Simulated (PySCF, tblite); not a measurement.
# C5H11CdOSi+, a cluster of ions: infrared bands, NMR shifts, interaction energy and electronic excitations, part 4 of 4

tblite 0.8.0 and PySCF 2.14.0. Atoms count from 0, parts from 1. Earlier steps stand in the parts before.

## 9. Interaction energy: PBE0/3-21G

What the job is given:

```
{"job": {"kind": "inter", "xc": "PBE0", "basis": "3-21G"}, "charge": 1, "multiplicity": 1, "parts": [{"atoms": "0-17", "charge": -1, "multiplicity": 1}, {"atoms": "18-18", "charge": 2, "multiplicity": 1}]}
C     -1.590529    -1.358582    -0.701392
Si    -0.409926    -0.116682     0.052460
C     -1.202645     1.546713     0.333373
C      0.257445    -0.757677     1.723405
C      2.274541     0.644987    -0.253632
O      2.349614     0.601042     0.951621
C      1.154195     0.022030    -1.022584
H     -1.865561    -1.051427    -1.723257
H     -2.532672    -1.421109    -0.129710
H     -1.149952    -2.365922    -0.768645
H     -2.092112     1.472498     0.979344
H     -1.532589     1.980646    -0.623760
H     -0.499962     2.253490     0.800797
H      0.975534    -1.591500     1.715761
H      0.538754    -0.015833     2.482871
H      3.079114     1.152288    -0.837468
H      0.967188     0.551844    -1.971471
H      1.487896    -0.992932    -1.314001
Cd    -1.399605    -1.750429     2.807763
```

Method: PBE0/3-21G interaction energy, counterpoise and uncorrected, gas phase.

Output:

```text
part 1, own basis, geometry of the cluster
coarse grid: 14960 points
cycle   1  E = -557.9915701085  dE =  4.310e-01  |g| = 1.043e+00  |ddm| = 3.940e+00
cycle   2  E = -556.7527741816  dE =  1.239e+00  |g| = 1.921e+00  |ddm| = 5.499e+00
cycle   3  E = -558.1688755530  dE = -1.416e+00  |g| = 6.450e-01  |ddm| = 4.850e+00
cycle   4  E = -558.2743269068  dE = -1.055e-01  |g| = 1.433e-01  |ddm| = 1.084e+00
cycle   5  E = -558.2804002769  dE = -6.073e-03  |g| = 1.144e-01  |ddm| = 4.191e-01
cycle   6  E = -558.2827121900  dE = -2.312e-03  |g| = 5.762e-02  |ddm| = 3.044e-01
cycle   7  E = -558.2836570369  dE = -9.448e-04  |g| = 2.045e-02  |ddm| = 8.623e-02
cycle   8  E = -558.2837717103  dE = -1.147e-04  |g| = 9.287e-03  |ddm| = 3.016e-02
cycle   9  E = -558.2838002186  dE = -2.851e-05  |g| = 1.146e-03  |ddm| = 1.911e-02
cycle  10  E = -558.2838007488  dE = -5.303e-07  |g| = 3.536e-04  |ddm| = 3.588e-03
final grid: 138272 points
cycle  11  E = -558.3172644146  dE = -1.706e-05  |g| = 7.853e-03  |ddm| = 1.950e-02
cycle  12  E = -558.3172389889  dE =  2.543e-05  |g| = 1.336e-02  |ddm| = 2.617e-02
cycle  13  E = -558.3172781084  dE = -3.912e-05  |g| = 2.469e-03  |ddm| = 2.000e-02
cycle  14  E = -558.3172795530  dE = -1.445e-06  |g| = 2.281e-04  |ddm| = 3.975e-03
cycle  15  E = -558.3172795574  dE = -4.364e-09  |g| = 1.820e-04  |ddm| = 7.464e-04
cycle  16  E = -558.3172795675  dE = -1.014e-08  |g| = 4.241e-05  |ddm| = 4.652e-04
cycle  17  E = -558.3172795680  dE = -5.101e-10  |g| = 1.217e-05  |ddm| = 6.379e-05
converged SCF energy = -558.3172795680

part 2, own basis, geometry of the cluster
coarse grid: 8208 points
cycle   1  E = -5440.3203414998  dE = -9.693e+00  |g| = 1.558e-01  |ddm| = 1.916e+00
cycle   2  E = -5440.3212409801  dE = -8.995e-04  |g| = 8.631e-02  |ddm| = 1.208e-01
cycle   3  E = -5440.3221906262  dE = -9.496e-04  |g| = 1.357e-02  |ddm| = 5.887e-02
cycle   4  E = -5440.3222160029  dE = -2.538e-05  |g| = 1.432e-05  |ddm| = 8.192e-03
cycle   5  E = -5440.3222160029  dE = -2.456e-11  |g| = 4.832e-07  |ddm| = 1.279e-05
final grid: 14408 points
cycle   6  E = -5440.3222294549  dE = -6.912e-11  |g| = 1.939e-05  |ddm| = 2.982e-05
converged SCF energy = -5440.3222294549

part 1, own basis, relaxed alone
coarse grid: 14960 points
cycle   1  E = -558.1188494031  dE =  3.715e-01  |g| = 1.000e+00  |ddm| = 3.957e+00
cycle   2  E = -554.6959629845  dE =  3.423e+00  |g| = 3.163e+00  |ddm| = 1.582e+01
cycle   3  E = -558.2673697608  dE = -3.571e+00  |g| = 5.045e-01  |ddm| = 1.573e+01
cycle   4  E = -558.3394651536  dE = -7.210e-02  |g| = 1.841e-01  |ddm| = 1.214e+00
cycle   5  E = -558.3472097325  dE = -7.745e-03  |g| = 3.593e-02  |ddm| = 1.939e-01
cycle   6  E = -558.3476020659  dE = -3.923e-04  |g| = 2.101e-02  |ddm| = 1.089e-01
cycle   7  E = -558.3477017766  dE = -9.971e-05  |g| = 3.972e-03  |ddm| = 3.017e-02
cycle   8  E = -558.3477058857  dE = -4.109e-06  |g| = 1.162e-03  |ddm| = 9.716e-03
final grid: 138272 points
cycle   9  E = -558.3825417255  dE = -2.297e-05  |g| = 8.735e-03  |ddm| = 2.342e-02
cycle  10  E = -558.3825147893  dE =  2.694e-05  |g| = 1.442e-02  |ddm| = 3.356e-02
cycle  11  E = -558.3825584427  dE = -4.365e-05  |g| = 2.071e-03  |ddm| = 2.598e-02
cycle  12  E = -558.3825593605  dE = -9.178e-07  |g| = 1.270e-04  |ddm| = 3.346e-03
cycle  13  E = -558.3825593646  dE = -4.040e-09  |g| = 4.368e-05  |ddm| = 2.891e-04
cycle  14  E = -558.3825593651  dE = -5.473e-10  |g| = 1.560e-05  |ddm| = 9.565e-05
converged SCF energy = -558.3825593651

part 2, own basis, relaxed alone: E = -5440.3222294549 (as before)

cluster
final grid: 152672 points
cycle   1  E = -5998.3393073234  dE =  7.244e-01  |g| = 1.238e+00  |ddm| = 4.207e+00
cycle   2  E = -5976.7188883323  dE =  2.162e+01  |g| = 6.738e+00  |ddm| = 1.590e+01
cycle   3  E = -5997.1428932507  dE = -2.042e+01  |g| = 2.273e+00  |ddm| = 1.503e+01
cycle   4  E = -5999.1013446567  dE = -1.958e+00  |g| = 9.427e-01  |ddm| = 2.593e+00
cycle   5  E = -5999.3160609813  dE = -2.147e-01  |g| = 4.179e-01  |ddm| = 1.247e+00
cycle   6  E = -5999.3615073097  dE = -4.545e-02  |g| = 2.223e-01  |ddm| = 4.492e-01
cycle   7  E = -5999.3755340042  dE = -1.403e-02  |g| = 1.273e-01  |ddm| = 2.954e-01
cycle   8  E = -5999.3811904484  dE = -5.656e-03  |g| = 3.268e-02  |ddm| = 2.428e-01
cycle   9  E = -5999.3816110944  dE = -4.206e-04  |g| = 1.785e-02  |ddm| = 1.050e-01
cycle  10  E = -5999.3817123103  dE = -1.012e-04  |g| = 8.735e-03  |ddm| = 2.696e-02
cycle  11  E = -5999.3817322531  dE = -1.994e-05  |g| = 1.882e-03  |ddm| = 1.123e-02
cycle  12  E = -5999.3817333907  dE = -1.138e-06  |g| = 6.521e-04  |ddm| = 2.874e-03
cycle  13  E = -5999.3817335283  dE = -1.375e-07  |g| = 1.124e-04  |ddm| = 1.241e-03
cycle  14  E = -5999.3817335314  dE = -3.094e-09  |g| = 4.669e-05  |ddm| = 1.666e-04
cycle  15  E = -5999.3817335318  dE = -4.829e-10  |g| = 8.694e-06  |ddm| = 5.609e-05
converged SCF energy = -5999.3817335318

part 1 in the basis of the cluster
final grid: 152672 points
cycle   1  E = -558.3424516923  dE = -2.519e-02  |g| = 8.768e-02  |ddm| = 1.237e+00
cycle   2  E = -558.3408853732  dE =  1.566e-03  |g| = 1.284e-01  |ddm| = 3.848e-01
cycle   3  E = -558.3460037346  dE = -5.118e-03  |g| = 4.001e-02  |ddm| = 3.273e-01
cycle   4  E = -558.3465436962  dE = -5.400e-04  |g| = 1.285e-02  |ddm| = 8.810e-02
cycle   5  E = -558.3466135364  dE = -6.984e-05  |g| = 4.116e-03  |ddm| = 3.686e-02
cycle   6  E = -558.3466196676  dE = -6.131e-06  |g| = 1.898e-03  |ddm| = 1.244e-02
cycle   7  E = -558.3466219269  dE = -2.259e-06  |g| = 7.399e-04  |ddm| = 9.883e-03
cycle   8  E = -558.3466222710  dE = -3.441e-07  |g| = 3.110e-04  |ddm| = 3.238e-03
cycle   9  E = -558.3466223651  dE = -9.411e-08  |g| = 1.233e-04  |ddm| = 2.301e-03
cycle  10  E = -558.3466223752  dE = -1.009e-08  |g| = 3.999e-05  |ddm| = 6.326e-04
cycle  11  E = -558.3466223763  dE = -1.118e-09  |g| = 8.857e-06  |ddm| = 2.339e-04
cycle  12  E = -558.3466223763  dE = -5.821e-11  |g| = 3.781e-06  |ddm| = 4.851e-05
converged SCF energy = -558.3466223763

part 2 in the basis of the cluster
final grid: 152672 points
cycle   1  E = -5440.3281892885  dE = -5.114e-03  |g| = 8.838e-03  |ddm| = 1.964e-01
cycle   2  E = -5440.3281969312  dE = -7.643e-06  |g| = 5.937e-03  |ddm| = 1.076e-02
cycle   3  E = -5440.3282016284  dE = -4.697e-06  |g| = 4.883e-04  |ddm| = 3.960e-03
cycle   4  E = -5440.3282016617  dE = -3.334e-08  |g| = 5.989e-06  |ddm| = 3.460e-04
cycle   5  E = -5440.3282016617  dE = -6.366e-12  |g| = 3.378e-07  |ddm| = 8.179e-06
converged SCF energy = -5440.3282016617

Interaction energy (kcal/mol)
  counterpoise     -443.592
  uncorrected      -465.232
  dispersion part     0.000
  deformation        40.964
  binding          -402.629

Decomposition of the uncorrected value (kcal/mol)
  electrostatic    -343.144
  Pauli              77.455
  orbital          -199.543
  dispersion          0.000

Charge of each part in the cluster: -0.490 1.490
```

Wall time 58 s (1 thread of Arm Neoverse N1, shared host); peak memory 0.65 GiB.

In short: -443.6 kcal/mol with counterpoise, basis-set superposition error 21.64.

The parts are deformed by 40.96 kcal/mol, far from their own shapes, so the interaction energy overstates the binding by that much, and the relaxed parts may be other isomers.

## 10. Comparing the runs

Energies in kcal/mol, with wall time:

| run | counterpoise | BSSE | electrostatic | Pauli | orbital | dispersion | time |
| --- | --- | --- | --- | --- | --- | --- | --- |
| PBE0-D3(BJ)/def2-SVP | -471.9 | 10.29 | -356.9 | 97.80 | -220.6 | -2.42 | 2.1 min |
| TPSSh-D3(BJ)/def2-SVP | -472.9 | 9.85 | -345.8 | 96.65 | -230.3 | -3.26 | 3 min |
| PBE0/3-21G | -443.6 | 21.64 | -343.1 | 77.46 | -199.5 | – | 58 s |

## 11. Summary of results

The summary covers parts 1 to 4.

| quantity | value |
| --- | --- |
| binding energy (GFN2-xTB) | -826.9 kcal/mol (rough: tight binding is poor for bare ions) |
| strongest single infrared mode (GFN2-xTB) | 1762 cm⁻¹ |
| point group | C1 |
| rotational constants (main isotopes) | 1.70, 0.52, 0.46 GHz |
| 13C shifts against TMS (PBE0/def2-SVP+pcSseg-1) | 209.7, 94.6, 48.4, 10.4, -2.1 ppm |
| 1H shifts against TMS (PBE0/def2-SVP+pcSseg-1) | 9.97, 5.81, 5.29, 3.00, 2.78, 1.14, 0.72, 0.69, 0.58, 0.14, -0.49 ppm |
| 29Si shifts against TMS (PBE0/def2-SVP+pcSseg-1) | 14.5 ppm |
| 17O shifts against H2O (PBE0/def2-SVP+pcSseg-1) | 694.6 ppm |
| interaction energy, counterpoise (PBE0-D3(BJ)/def2-SVP) | -471.9 kcal/mol |
| superposition error | 10.29 kcal/mol |
| binding energy (with deformation) | -432.2 kcal/mol |
| ΔG of binding, 298 K, 1 atm (xTB thermal terms) | -425.9 kcal/mol |
| lowest singlet (wB97X-D/def2-SVP) | 3.32 eV (373 nm), f = 0.405 |
| lowest triplet | 1.97 eV |
| range of the interaction energy over the runs of this table | -472.9 to -443.6 kcal/mol |

What this shows: Bonds broke on relaxing, so the results belong to the rearranged structure. On relaxing, metal atoms bound new neighbours (C3–Cd18). At its xTB geometry the search ends with the contact C3···Cd18 (bond, 2.19 Å); 4 starts can't prove it the lowest minimum. A later relaxation moves these distances. No mode is imaginary at GFN2-xTB; the softest lies at 24 cm⁻¹. Relaxing lowered the energy by 0.324 eV in 16 steps; the close pair that moved most is Si1–C2, from 1.915 to 1.864 Å. The parts are deformed by 39.67 kcal/mol, far from their own shapes, so the interaction energy overstates the binding by that much, and the relaxed parts may be other isomers. The parts are strongly deformed in the cluster, so the interaction energy holds bonds cut by the partition and is not to be read as the attraction of intact molecules. With harmonic xTB thermal terms the free energy of binding in the gas phase is about -425.9 kcal/mol; soft modes make that rough. The reference is the separated ions, which need not be the lowest way to part; the binding energy is no measure of stability. Tight binding gave -826.9 kcal/mol, far from this level. The interaction energy runs from -472.9 (TPSSh-D3(BJ)/def2-SVP) to -443.6 kcal/mol (PBE0/3-21G). Some runs hold a dispersion term and some don't. A small split-valence basis is among them. Spin-orbit coupling is left out, which matters for shieldings and couplings at and beside the heavy atoms.
